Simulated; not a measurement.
# WS2: the cost of one run

Method: plane waves, PAW.

2 further runs of the same task are left out: 2 that didn't finish.

**1. The structure to begin with**

The structure is hexagonal, space group P-6m2 (No. 187). Conventional cell: a = 3.169 Å, b = 3.169 Å, c = 43.900 Å, α = 90.00°, β = 90.00°, γ = 120.00°. W (site symmetry 3m) has 6 S at 2.41 Å as nearest neighbours. Around S (site symmetry 3m) lie 3 W at 2.41 Å.

Coordinates:

```cif
data_structure
_symmetry_space_group_name_H-M 'P 1'
_symmetry_Int_Tables_number 1
_cell_length_a 3.1689
_cell_length_b 3.1689
_cell_length_c 43.9001
_cell_angle_alpha 90.000
_cell_angle_beta 90.000
_cell_angle_gamma 120.000
_cell_volume 381.77
loop_
_atom_site_label
_atom_site_type_symbol
_atom_site_fract_x
_atom_site_fract_y
_atom_site_fract_z
_atom_site_occupancy
W1 W 0.33333 0.66667 0.24088 1
S1 S 0.66667 0.33333 0.27649 1
S2 S 0.66667 0.33333 0.20529 1
W2 W 0.33333 0.66667 0.39693 1
S3 S 0.66667 0.33333 0.43253 1
S4 S 0.66667 0.33333 0.36133 1
```

Cell and atoms come from an earlier r2SCAN+rVV10 relaxation. No spin polarisation is used; should the compound be magnetic, its bands and low-energy spectrum would differ. Spin-orbit coupling, which matters for W, is in the runs so named alone.

**2. PBE, anion s p, 6×6×1**

The input, input.yaml:

```yaml
crystal:
  lattice:
    - [3.1688638134, 0.0, 0.0]
    - [-1.5844319067, 2.7443165636, 0.0]
    - [0.0, 0.0, 43.9001414432]
  atoms:
    - { symbol: W, position: [0.3333333333, 0.6666666667, 0.2408848121] }
    - { symbol: S, position: [0.6666666667, 0.3333333333, 0.2764853024] }
    - { symbol: S, position: [0.6666666667, 0.3333333333, 0.2052855707] }
    - { symbol: W, position: [0.3333333333, 0.6666666667, 0.3969263448] }
    - { symbol: S, position: [0.6666666667, 0.3333333333, 0.4325255862] }
    - { symbol: S, position: [0.6666666667, 0.3333333333, 0.3613258545] }
  periodic: [true, true, false]
kpoints:
  mp_grid: { grid: [9, 9, 1] }
  band_path:
    path:
      - [0, 0, 0]
      - [0.5, 0, 0]
      - [0.3333333333333, 0.3333333333333, 0]
      - [0, 0, 0]
    npoints: 10
hamiltonian:
  xc: pbe
scf:
  occupations: { method: fixed }
  n_extra_bands: 6
output:
  forces: false
  stress: false
  eigenvalues: true
  wannier:
    kmesh: [6, 6, 1]
    projections: [{ species: S, l: s, shell: 3 }, { species: S, l: p, shell: 3 }]
    minimise: true
    write_hr: true
    conv_tol: 1.0e-08
    max_iter: 3000
```

Command:

```console
$ dft run input.yaml --threads 4 --pin off --max-ram 5529MiB --backend cpu --events-out ev --progress --plain --runs-dir out
```

Q: Estimate wall time and peak memory on 4 threads of Intel Xeon 6975P-C (Granite Rapids), shared host.

About 8.8 s, with a peak of 0.76 GiB.
